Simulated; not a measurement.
# SiGe (NiAs type): optical response by level

How does SiGe (NiAs type) absorb light if electrons and holes don't interact? The runs, in order: optics with PBE on 6×6×4; optics with r2SCAN on 6×6×4.

Computed with an electronic-structure code (plane waves, PAW; no local fields, no excitons, unless a step's input says otherwise).

4 further runs of the same task are left out: 4 that didn't finish.

## Step 1: The starting structure

It takes space group P6_3/mmc (No. 194, hexagonal). The conventional cell has a = 3.686 Å, b = 3.686 Å, c = 6.131 Å, α = 90.00°, β = 90.00°, γ = 120.00°. Ge (site symmetry -3m) is surrounded by 6 Si at 2.62 Å. Around Si (site symmetry -6m2) lie 6 Ge at 2.62 Å.

Structure file:

```
Ge Si
1.0
     3.68624    0.00000    0.00000
    -1.84312    3.19238    0.00000
     0.00000    0.00000    6.13068
Ge Si
2 2
Cartesian
  0.0000 0.0000 0.0000
  0.0000 0.0000 3.0653
  0.0000 2.1283 1.5327
  1.8431 1.0641 4.5980
```

The cell was relaxed beforehand with r2SCAN; those runs aren't shown.

## Step 2: Optics, PBE

Input file input.yaml:

```yaml
crystal:
  lattice:
    - [3.6862437516, 0.0, 0.0]
    - [-1.8431218758, 3.1923807334, 0.0]
    - [0.0, 0.0, 6.1306785876]
  atoms:
    - { symbol: Ge, position: [0.0, 0.0, 0.0] }
    - { symbol: Ge, position: [0.0, 0.0, 0.5] }
    - { symbol: Si, position: [0.3333333333, 0.6666666667, 0.25] }
    - { symbol: Si, position: [0.6666666667, 0.3333333333, 0.75] }
kpoints:
  mp_grid: { grid: [6, 6, 4] }
hamiltonian:
  xc: pbe
scf:
  occupations: { method: fermi_dirac, width: 0.02 }
output:
  optics:
    e_range: [0, 12]
    de: 0.05
    sigma: 0.1
    bands: { spectra_wanted_up_to: 12 }
  write_density: true
  write_potential: true
  elf: true
  volumetric_format: npy
```

Run with:

```
dft run input.yaml --threads 4 --pin off --max-ram 3686MiB --backend cpu --events-out ev --progress --plain --runs-dir out
```

Standard output:

```text
Warning: RAYON_NUM_THREADS=4 ignored (pool sized by the plan → 4); use --threads N
Engine: dft, x86_64-unknown-linux-gnu
Pseudopotentials: kind: paw
Pseudopotential: Ge, paw, valence charge 14, recommended cutoff 420 eV (normal), Ge.paw
Pseudopotential: Si, paw, valence charge 4, recommended cutoff 420 eV (normal), Si.paw
Functional definition: PBE
  parameter kappa = 0.804
  parameter beta = 0.06672455060314922
  exchange = pbe_x(kappa = kappa, mu = beta*pi^2/3)
  correlation = pbe_c(beta = beta)
Crystal: 4 atoms, lattice volume = 72.145 Å³
Basis set: ecut = 420 eV, 1401 PW (Γ)
Bands: 22, of which v1, the nominal top of the filled ones, is band 18 counted from 1 (17 counted from 0)
Symmetry: 24 space group operations
Space group: P63/mmc (ITA 194), of the structure as read, at distance tolerance 4.2e-5 Å
k-points: 21 of 144
Non-local potential: Ge, projectors of the file, l = 0: 2, l = 1: 2, l = 2: 3, l = 3: 1
Non-local potential: Si, projectors of the file, l = 0: 2, l = 1: 2, l = 2: 2
PAW form: soft (Blöchl's): semilocal exchange-correlation on the pseudo side does not see the compensation charge
PAW one-centre angular grid: Ge, 590 points (default); XC on 64 Gauss nodes
PAW one-centre angular grid: Si, 110 points (default); XC on 64 Gauss nodes
Initial density: superposition of atomic densities (neutral atoms: chi_scale 0, normalization atom), corrected by the library's trained network
Initial wavefunctions: pseudopotential atomic-orbital guess
Functional: x = pbe(κ = 0.804, μ = 0.2195149727645171), c = pbe(β = 0.06672455060314922)
SCF iter   1: F=—  HF=-9860.036862 eV  |F-HF|=—  |Δ(HF+E_count)|=         —  Δρ=2.61e-3  dr2=6.06e-3  ethr=1.77e-3  ⟨swp⟩=6.0  Hψ=2239  notcnv=0
preconditioner: auto → Resta (q_TF=auto, 2.430 Å⁻¹)  ε∞=3.0  [insulator: Δε(μ)=0.170 eV  Ē_g=18.349 eV  σ=0.020 eV  W_gap=0.70  n_scr=22 (ndim 8)  ℏωp=26.2 eV  f_vac=0.000  D(μ)=1.03/eV (n_scr^D=2)  ε∞_Penn≈3.0]
SCF iter   2: F=—  HF=-9860.035416 eV  |F-HF|=—  |Δ(HF+E_count)|=   1.45e-3  Δρ=1.38e-3  dr2=1.43e-3  ethr=1.68e-5  ⟨swp⟩=2.0  Hψ=699  notcnv=0  defer=1
SCF iter   3: F=—  HF=-9860.035452 eV  |F-HF|=—  |Δ(HF+E_count)|=   3.65e-5  Δρ=2.93e-4  dr2=2.99e-5  ethr=3.97e-6  ⟨swp⟩=3.0  Hψ=841  notcnv=0  defer=1
SCF iter   4: F=—  HF=-9860.035436 eV  |F-HF|=—  |Δ(HF+E_count)|=   1.63e-5  Δρ=1.01e-4  dr2=6.17e-6  ethr=8.31e-8  ⟨swp⟩=2.0  Hψ=825  notcnv=0  defer=1
SCF iter   5: F=—  HF=-9860.035437 eV  |F-HF|=—  |Δ(HF+E_count)|=   1.17e-6  Δρ=2.97e-5  dr2=6.09e-7  ethr=1.71e-8  ⟨swp⟩=2.0  Hψ=590  notcnv=0  defer=1
SCF iter   6: F=—  HF=-9860.035436 eV  |F-HF|=—  |Δ(HF+E_count)|=   1.32e-6  Δρ=5.57e-6  dr2=2.72e-8  ethr=1.69e-9  ⟨swp⟩=2.0  Hψ=806  notcnv=0  defer=1
SCF iter   7: F=—  HF=-9860.035436 eV  |F-HF|=—  |Δ(HF+E_count)|=   2.55e-8  Δρ=7.34e-7  dr2=3.56e-10  ethr=7.55e-11  ⟨swp⟩=2.0  Hψ=614  notcnv=0  defer=1
SCF iter   8: F=-9860.035436 eV  HF=-9860.035436 eV  |F-HF|=9.09e-12  |Δ(HF+E_count)|=  5.29e-10  Δρ=1.56e-7  dr2=9.17e-12  ethr=1.00e-12  ⟨swp⟩=1.9  Hψ=1467  notcnv=0
SCF 1 converged in 8 iterations: F = -9860.035436 eV  dr2 = 9.17e-12
NSCF: frozen V_eff on 21 k-points
Optics k sum: 0 of 21 k-points
[...]
output.optics: what the bands over the 44 summed would add to eps1, eps2 and the energy-loss function is held between a lower and an upper bound (6 Lanczos steps). eps1, eps2 and their loss function (loss_summed_bands) are given on every row as the summed bands alone make them. Along an axis, on a row where the two bounds hold the loss function to about 1 % of the greater of itself and 0.5 % of |1/eps|, its cell (loss_completed) is given, with the completed eps1 and eps2 that it is formed of (a cell that is left empty reads nan in the table and null in the record). The two bounds hold it so along every axis on all 240 rows up to 12.000 eV. The run works to bound the rows up to 12.000 eV and no higher ones: a peak of the loss function over that energy may be left empty with no warning. To have the run work for it, set output.optics.bands.spectra_wanted_up_to to a higher energy. perfect_screening_sum, loss_f_sum_n_eff and, beside carriers, perfect_screening_limit are those of loss_summed_bands: over the bounded function the two sums would run over rows that are not all bounded, and lack what the bands left out lay past the top of the energy grid. Bounded is said of the bands left out alone, which are those that the basis at basis.ecutwfc holds: it says nothing of that cutoff, of the k-point mesh, of what the sum inside its cells errs by (eps2_relative_error), of the factors of all_electron_strengths, nor of how far the SCF is converged. The bands left out are taken at the k-points, and what their mean over the points' cells stands off that by is in neither bound: the run's estimate of it, which the test of a row counts in, is 0.03 % of |eps| at the most among the values given; where the mean stood off by over 0.5 % the points' spread read 0.1 to 3 times that
SCF converged after 8 iterations
Free energy (F): -9860.035436 eV
Harris-Foulkes:  -9860.035436 eV  (|F-HF|=9.09e-12)
Internal energy: -9860.034063 eV  (E = F + TS)
E sigma→0 (E₀):  -9860.034749 eV
Entropy (-TS):   -0.001373 eV (-0.343 meV/atom)
Fermi energy:    9.702680 eV
--- Per-component energies (eV) ---
  E_band       = -229.956885
  E_kinetic    = 301.438370
  E_local      = -4936.240423  (includes V_loc(G=0)·N_el)
  E_nonlocal   = 886.412150
  E_hartree    = 2183.343833
  E_xc         = -261.969616
  E_vxc        = -223.245537  (∫ρ·V_xc dr)
  E_paw        = -5061.699652  (= ΣΔE_a)
  E_vpaw       = -625.009605  (= ΣTr[D̂ρ^β])
  E_aug_tail   = 0.000675  (compensation charges beyond the density's cutoff)
  E_ewald      = -2971.319400
  E_smearing   = -0.001373  (= −TS)
  E_closure    = 0.000000  (closes the sum)
  Σ components = -9860.035436   (vs F -9860.035436, Δ=0.00e0)
--- Band table (eV; the first three rows and the last of 21) ---
  k-point 0: bands = ["-14.9741", "-14.9473", "-14.9473", "-14.9204", "-14.9204", "-14.9026", "-14.9026", "-14.8982", "-14.8964", "-14.8964", "-3.5678", "0.1134", "0.5127", "9.1283", "9.1283", "10.1014", "10.1468", "10.8806", "10.8806", "12.5613", "12.5613", "12.7551"]
  k-point 1: bands = ["-14.9629", "-14.9432", "-14.9432", "-14.9241", "-14.9241", "-14.9093", "-14.9018", "-14.9018", "-14.8975", "-14.8975", "-3.3249", "-1.3873", "2.4649", "7.7628", "9.3370", "9.3370", "10.5967", "10.5967", "11.1258", "12.4147", "12.5039", "12.5039"]
  k-point 2: bands = ["-14.9361", "-14.9361", "-14.9335", "-14.9335", "-14.9335", "-14.9335", "-14.8999", "-14.8999", "-14.8999", "-14.8999", "-2.5966", "-2.5966", "4.9959", "4.9959", "9.9100", "9.9100", "9.9100", "9.9100", "11.7485", "11.7485", "12.9065", "12.9065"]
  k-point 20: bands = ["-14.9402", "-14.9402", "-14.9379", "-14.9379", "-14.9275", "-14.9275", "-14.8937", "-14.8937", "-14.8932", "-14.8932", "0.7559", "0.7559", "1.9617", "1.9617", "4.4375", "4.4375", "8.7554", "8.7554", "10.2905", "10.2905", "11.5418", "11.5418"]
```

It took 2.3 min on 4 threads of AMD EPYC (Zen 3), shared host; peak memory 0.86 GiB.

From the head of optics.tsv:

```
# eps2_relative_error = 0.0028
# drude_weight_relative_error = 0.0500
# drude_damping_ev = 0e0
# drude_plasma_energy_squared_ev2(xx yy zz xy xz yz) = 70.612994 70.612994 174.244554 0.000000 0.000000 0.000000
# drude_plasma_energy_ev(xx yy zz) = 8.403154 8.403154 13.200172
# f_sum_n_eff(xx yy zz) = 16.436672 16.436672 16.523280 of n_electrons = 36.000000
# n_bands = 44
# n_bands_set_by = photon_energy
# valid_up_to_ev = 19.301790
```

The dielectric function from optics.tsv (yy equals xx), one row in 6 (narrow peaks fall between the rows):

```
E (eV)  ε₂ xx   ε₂ zz      ε₁ xx      ε₁ zz
  0.05  74.41  370.94  -28007.00  -68716.00
  0.35  79.25  367.15    -545.58   -1633.70
  0.65  48.81   64.72    -129.87    -525.18
  0.95  63.33   22.27     -55.03    -245.12
  1.25  42.83   12.49     -44.44    -140.87
  1.55  31.55    7.49     -24.70     -91.14
  1.85  32.18    5.29     -16.38     -62.75
  2.15  31.65    4.65     -15.51     -45.71
  2.45  29.35    4.04     -19.89     -34.40
  2.75  16.98    4.04     -18.76     -26.41
  3.05  14.77    5.26     -10.28     -20.23
  3.35  18.48    6.10      -7.21     -19.27
  3.65  17.46    4.38     -14.83     -16.90
  3.95  12.40    3.43     -14.01     -14.49
  4.25   9.87    2.92     -12.35     -12.36
  4.55   8.54    2.73     -11.17     -10.85
  4.85   7.31    2.37     -10.51      -9.59
  5.15   5.97    2.05      -9.87      -8.44
  5.45   4.74    2.08      -9.02      -7.47
  5.75   4.00    1.82      -8.18      -6.90
  6.05   3.14    1.52      -7.48      -6.23
  6.35   2.63    1.37      -6.63      -5.55
  6.65   2.23    1.29      -5.99      -5.02
  6.95   1.91    1.20      -5.41      -4.61
  7.25   1.56    1.07      -4.90      -4.23
  7.55   1.34    0.95      -4.39      -3.89
  7.85   1.18    0.83      -3.98      -3.55
  8.15   1.03    0.74      -3.62      -3.23
  8.45   0.86    0.68      -3.26      -2.93
  8.75   0.75    0.64      -2.90      -2.68
  9.05   0.71    0.59      -2.60      -2.46
  9.35   0.69    0.58      -2.35      -2.24
  9.65   0.66    0.53      -2.18      -2.13
  9.95   0.60    0.45      -2.00      -1.96
 10.25   0.56    0.40      -1.82      -1.80
 10.55   0.52    0.36      -1.67      -1.64
 10.85   0.48    0.31      -1.53      -1.49
 11.15   0.45    0.30      -1.41      -1.34
 11.45   0.41    0.28      -1.29      -1.23
 11.75   0.38    0.26      -1.17      -1.13
```

Tallest peaks of ε₂ (mean of the periodic axes): 343.8 at 0.20 eV. The bands are partly filled, so the low end hangs on the mesh and the damping.

## Step 3: Optics, r2SCAN

Edit input.yaml of step 2 so:

```diff
@@ -13,3 +13,3 @@
 hamiltonian:
-  xc: pbe
+  xc: r2scan
 scf:
@@ -22,5 +22 @@
     bands: { spectra_wanted_up_to: 12 }
-  write_density: true
-  write_potential: true
-  elf: true
-  volumetric_format: npy
```

Run with:

```
dft run input.yaml --threads 4 --pin off --max-ram 3686MiB --backend cpu --events-out ev --progress --plain --runs-dir out
```

Standard output:

```text
Warning: RAYON_NUM_THREADS=4 ignored (pool sized by the plan → 4); use --threads N
Engine: dft, x86_64-unknown-linux-gnu
Pseudopotentials: kind: paw
Pseudopotential: Ge, paw, valence charge 14, recommended cutoff 500 eV (meta_gga), Ge.paw
Pseudopotential: Si, paw, valence charge 4, recommended cutoff 500 eV (meta_gga), Si.paw
Functional definition: r2SCAN
  parameter k0 = 0.174
  parameter k1 = 0.065
  parameter a1 = 4.9479
  exchange = r2scan_x(k0 = k0, k1 = k1, a1 = a1)
  correlation = r2scan_c
Crystal: 4 atoms, lattice volume = 72.145 Å³
Basis set: ecut = 500 eV, 1823 PW (Γ), exchange–correlation on 108×108×180 points (64 copies of the dense FFT grid, shifted against one another)
Bands: 22, of which v1, the nominal top of the filled ones, is band 18 counted from 1 (17 counted from 0)
Symmetry: 24 space group operations
Space group: P63/mmc (ITA 194), of the structure as read, at distance tolerance 4.2e-5 Å
k-points: 21 of 144
Non-local potential: Ge, projectors of the file, l = 0: 2, l = 1: 2, l = 2: 3, l = 3: 1
Non-local potential: Si, projectors of the file, l = 0: 2, l = 1: 2, l = 2: 2
PAW form: soft (Blöchl's): semilocal exchange-correlation on the pseudo side does not see the compensation charge
PAW frozen core: Ge, regenerated for the run's functional (the file was generated under x = pbe(κ = 0.804, μ = 0.2195149727645171), c = pbe(β = 0.06672455060314922))
PAW frozen core: Si, regenerated for the run's functional (the file was generated under x = pbe(κ = 0.804, μ = 0.2195149727645171), c = pbe(β = 0.06672455060314922))
PAW one-centre angular grid: Ge, 590 points (default); XC on 160 Gauss nodes
PAW one-centre angular grid: Si, 302 points (default); XC on 160 Gauss nodes
Initial density: superposition of atomic densities (neutral atoms: chi_scale 0, normalization atom), corrected by the library's trained network
Initial wavefunctions: pseudopotential atomic-orbital guess
Functional: x = r2scan, c = r2scan; τ floored in thin density (d = 2e-4 eV/Å³)
SCF iter   1: F=—  HF=-9881.893515 eV  |F-HF|=—  |Δ(HF+E_count)|=         —  Δρ=7.35e-3  dr2=4.53e-2  dr2_τ=7.50e-3  ethr=1.77e-3  ⟨swp⟩=6.0  Hψ=2234  notcnv=0
preconditioner: auto → Resta (q_TF=auto, 2.430 Å⁻¹)  ε∞=2.9  [insulator: Δε(μ)=0.159 eV  Ē_g=19.200 eV  σ=0.020 eV  W_gap=0.66  n_scr=22 (ndim 8)  ℏωp=26.2 eV  f_vac=0.000  D(μ)=0.94/eV (n_scr^D=2)  ε∞_Penn≈2.9]
SCF iter   2: F=—  HF=-9881.927087 eV  |F-HF|=—  |Δ(HF+E_count)|=   3.36e-2  Δρ=3.03e-3  dr2=6.21e-3  dr2_τ=5.70e-5  ethr=1.26e-4  ⟨swp⟩=2.2  Hψ=1093  notcnv=0  defer=5
SCF iter   3: F=—  HF=-9881.926722 eV  |F-HF|=—  |Δ(HF+E_count)|=   3.65e-4  Δρ=1.55e-3  dr2=1.27e-3  dr2_τ=1.93e-5  ethr=1.72e-5  ⟨swp⟩=3.0  Hψ=910  notcnv=0  defer=5
SCF iter   4: F=—  HF=-9881.926774 eV  |F-HF|=—  |Δ(HF+E_count)|=   5.21e-5  Δρ=2.97e-4  dr2=5.33e-5  dr2_τ=3.51e-7  ethr=3.54e-6  ⟨swp⟩=2.0  Hψ=659  notcnv=0  defer=5
SCF iter   5: F=—  HF=-9881.926793 eV  |F-HF|=—  |Δ(HF+E_count)|=   1.87e-5  Δρ=4.60e-5  dr2=2.01e-6  dr2_τ=1.81e-8  ethr=1.48e-7  ⟨swp⟩=2.0  Hψ=574  notcnv=0  defer=5
SCF iter   6: F=—  HF=-9881.926794 eV  |F-HF|=—  |Δ(HF+E_count)|=   1.23e-6  Δρ=8.31e-6  dr2=5.46e-8  dr2_τ=9.39e-10  ethr=5.59e-9  ⟨swp⟩=2.0  Hψ=618  notcnv=0  defer=5
SCF iter   7: F=—  HF=-9881.926794 eV  |F-HF|=—  |Δ(HF+E_count)|=   2.93e-9  Δρ=1.09e-6  dr2=5.52e-10  dr2_τ=1.21e-11  ethr=1.52e-10  ⟨swp⟩=2.0  Hψ=618  notcnv=0  defer=5
SCF iter   8: F=—  HF=-9881.926794 eV  |F-HF|=—  |Δ(HF+E_count)|=  6.73e-10  Δρ=2.42e-7  dr2=3.75e-11  dr2_τ=3.24e-13  ethr=1.53e-12  ⟨swp⟩=2.0  Hψ=813  notcnv=0  defer=5
SCF iter   9: F=-9881.926794 eV  HF=-9881.926794 eV  |F-HF|=1.82e-12  |Δ(HF+E_count)|=  3.09e-11  Δρ=5.41e-8  dr2=2.26e-12  dr2_τ=2.65e-14  ethr=1.00e-12  ⟨swp⟩=4.1  Hψ=1128  notcnv=0
SCF 1 converged in 9 iterations: F = -9881.926794 eV  dr2 = 2.26e-12
NSCF: frozen V_eff on 21 k-points
Optics k sum: 0 of 21 k-points
[...]
output.optics: what the bands over the 44 summed would add to eps1, eps2 and the energy-loss function is held between a lower and an upper bound (6 Lanczos steps). eps1, eps2 and their loss function (loss_summed_bands) are given on every row as the summed bands alone make them. Along an axis, on a row where the two bounds hold the loss function to about 1 % of the greater of itself and 0.5 % of |1/eps|, its cell (loss_completed) is given, with the completed eps1 and eps2 that it is formed of (a cell that is left empty reads nan in the table and null in the record). The two bounds hold it so along every axis on all 240 rows up to 12.000 eV. The run works to bound the rows up to 12.000 eV and no higher ones: a peak of the loss function over that energy may be left empty with no warning. To have the run work for it, set output.optics.bands.spectra_wanted_up_to to a higher energy. perfect_screening_sum, loss_f_sum_n_eff and, beside carriers, perfect_screening_limit are those of loss_summed_bands: over the bounded function the two sums would run over rows that are not all bounded, and lack what the bands left out lay past the top of the energy grid. Bounded is said of the bands left out alone, which are those that the basis at basis.ecutwfc holds: it says nothing of that cutoff, of the k-point mesh, of what the sum inside its cells errs by (eps2_relative_error), of the factors of all_electron_strengths, nor of how far the SCF is converged. The bands left out are taken at the k-points, and what their mean over the points' cells stands off that by is in neither bound: the run's estimate of it, which the test of a row counts in, is 0.02 % of |eps| at the most among the values given; where the mean stood off by over 0.5 % the points' spread read 0.1 to 3 times that
SCF converged after 9 iterations
Free energy (F): -9881.926794 eV
Harris-Foulkes:  -9881.926794 eV  (|F-HF|=1.82e-12)
Internal energy: -9881.925710 eV  (E = F + TS)
E sigma→0 (E₀):  -9881.926252 eV
Entropy (-TS):   -0.001084 eV (-0.271 meV/atom)
Fermi energy:    9.648384 eV
--- Per-component energies (eV) ---
  E_band       = -249.771678
  E_kinetic    = 300.787492
  E_local      = -4939.466778  (includes V_loc(G=0)·N_el)
  E_nonlocal   = 887.182071
  E_hartree    = 2187.876560
  E_xc         = -241.135983
  E_vxc        = -235.863458  (∫ρ·V_xc dr)
  E_paw        = -5103.525302  (= ΣΔE_a)
  E_vpaw       = -650.042302  (= ΣTr[D̂ρ^β])
  E_aug_tail   = 0.000027  (compensation charges beyond the density's cutoff)
  E_vtau       = 11.878173  (kinetic-family band-sum trace: ∫τ·v_τ [+ j·A + Jᵃ·Aᵃ] dr)
  E_ewald      = -2971.319400
  E_core_change = -2.324397  (= ΣΔE_core)
  E_smearing   = -0.001084  (= −TS)
  E_closure    = 0.000000  (closes the sum)
  Σ components = -9881.926794   (vs F -9881.926794, Δ=0.00e0)
--- Band table (eV; the first three rows and the last of 21) ---
  k-point 0: bands = ["-15.7083", "-15.6848", "-15.6848", "-15.6554", "-15.6554", "-15.6317", "-15.6317", "-15.6284", "-15.6245", "-15.6245", "-4.3026", "-0.3934", "-0.0180", "8.9636", "8.9636", "10.0371", "10.4630", "10.8765", "10.8765", "12.5798", "12.5798", "13.0954"]
  k-point 1: bands = ["-15.6966", "-15.6803", "-15.6803", "-15.6594", "-15.6594", "-15.6401", "-15.6308", "-15.6308", "-15.6258", "-15.6258", "-4.0461", "-1.9990", "2.0655", "7.6780", "9.1857", "9.1857", "10.5492", "10.5492", "11.3944", "12.5605", "12.5605", "12.7448"]
  k-point 2: bands = ["-15.6697", "-15.6697", "-15.6697", "-15.6697", "-15.6683", "-15.6683", "-15.6285", "-15.6285", "-15.6285", "-15.6285", "-3.2770", "-3.2770", "4.7433", "4.7433", "9.7984", "9.7984", "9.7984", "9.7984", "12.0554", "12.0554", "13.0274", "13.0274"]
  k-point 20: bands = ["-15.6774", "-15.6774", "-15.6745", "-15.6745", "-15.6588", "-15.6588", "-15.6219", "-15.6219", "-15.6212", "-15.6212", "0.2689", "0.2689", "1.5223", "1.5223", "4.1199", "4.1199", "8.6676", "8.6676", "10.2743", "10.2743", "11.6801", "11.6801"]
```

Wall time 2.9 min (4 threads of AMD EPYC (Zen 3), shared host); peak memory 0.91 GiB.

optics.tsv begins:

```
# eps2_relative_error = 0.0035
# drude_weight_relative_error = 0.0500
# drude_damping_ev = 0e0
# drude_plasma_energy_squared_ev2(xx yy zz xy xz yz) = 70.856155 70.856155 177.257957 0.000000 0.000000 0.000000
# drude_plasma_energy_ev(xx yy zz) = 8.417610 8.417610 13.313826
# f_sum_n_eff(xx yy zz) = 17.336604 17.336604 17.439694 of n_electrons = 36.000000
# n_bands = 44
# n_bands_set_by = photon_energy
# valid_up_to_ev = 20.595815
```

The dielectric function from optics.tsv (yy equals xx), one row in 15 (narrow peaks fall between the rows):

```
E (eV)  ε₂ xx   ε₂ zz      ε₁ xx      ε₁ zz
  0.05  61.26  306.47  -28126.00  -69996.00
  0.80  45.24   46.88     -79.38    -369.54
  1.55  26.81    8.59     -27.38     -97.13
  2.30  26.49    4.21      -9.18     -42.55
  3.05  15.76    3.38     -16.23     -22.45
  3.80  14.54    4.43      -5.86     -15.67
  4.55  10.03    2.68     -10.79     -11.19
  5.30   7.00    2.12      -9.17      -8.26
  6.05   4.30    1.83      -7.75      -6.46
  6.80   2.60    1.32      -5.98      -4.97
  7.55   1.79    1.13      -4.82      -4.02
  8.30   1.21    0.85      -3.75      -3.28
  9.05   0.85    0.67      -2.93      -2.62
  9.80   0.69    0.56      -2.25      -2.12
 10.55   0.61    0.45      -1.83      -1.79
 11.30   0.51    0.34      -1.47      -1.44
```

Tallest peaks of ε₂ (mean of the periodic axes): 311.6 at 0.25 eV. The bands are partly filled, so the low end hangs on the mesh and the damping.

## Step 4: Comparison

| level | mesh | tallest peak of ε₂ | time |
| --- | --- | --- | --- |
| PBE | 6×6×4 | 343.8 at 0.20 eV | 2.3 min |
| r2SCAN | 6×6×4 | 311.6 at 0.25 eV | 2.9 min |

## Step 5: Outcome

| quantity | value |
| --- | --- |
| tallest peak of ε₂, PBE | 343.8 at 0.20 eV |
| tallest peak of ε₂, r2SCAN | 311.6 at 0.25 eV |

In words: The bands overlap (by 4.1 to 4.3 eV on the mesh), so no ε∞ is quoted there; free carriers add a Drude term, which without damping shows in ε₁ alone. For such bands the peaks and the Drude weight on a 6×6×4 mesh aren't converged.
